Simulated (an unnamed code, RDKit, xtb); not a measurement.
**C2H9AlOSi: which of the isomers drawn lies lowest?**

Which of a sample of isomers of C2H9AlOSi is the most stable in the gas at 298.15 K, and what are its properties? The sample is small against all isomers, and the most stable one of this formula need not be in it.

The funnel: GFN2-xTB relaxations, single points with a density functional, relaxations at B3LYP/def2-SVP, harmonic vibrations (at GFN2-xTB), and a last energy at a higher level. All values are calculated.

**1. Possible bonding patterns**

Isomers were taken from a list of plausible structures; this is a sample, not all of them. That gives 4 candidates.

```csv
label,SMILES,spin
c076,[CH3][Al]([OH])[CH2][SiH3],singlet
c286,[CH3][AlH][C@@H](O)[SiH3],singlet
c611,[CH3][Al]([SiH3])[CH2]O,singlet
c717,O[CH2][AlH][CH2][SiH3],singlet
```

Candidates are built by distance geometry, with a force field where one applies, in up to four conformers (letters a to d).

Q: Predict the outcome of this search (final energies at CCSD(T)/def2-SVP + MP2/def2-TZVPP - MP2/def2-SVP).

| quantity | value |
| --- | --- |
| lowest structure found | [CH3][Al]([OH])[CH2][SiH3], singlet |
| next finalist | [SiH3][CH2][AlH]1[CH2][OH]1 ‡, singlet, 56.7 kcal/mol higher in G |
| share at equilibrium, among the finalists | 100.0 % |

The lowest structure found is `[CH3][Al]([OH])[CH2][SiH3]`. The margin of 56.7 kcal/mol over the next finalist is beyond the usual error of the last level; it says nothing of structures that weren't ranked. GFN2-xTB, HF/STO-3G, r2SCAN-D4/def2-SVP, B3LYP/def2-SVP, HF/def2-SVP and MP2/def2-SVP already put its bonding pattern lowest among the structures in one piece. The search is not exhaustive (a finite list of starts, one conformer a finalist), so a lower isomer can't be ruled out. Only 4 drawn patterns were tried, so whole families of isomers are missing, and the result ranks this sample alone. The lowest isomer need not be the one that is made and kept in a bottle, which depends on barriers.

‡ marks the bonded skeleton alone, with all bonds drawn single: no Lewis structure was assigned that passes a check against the bond lengths.
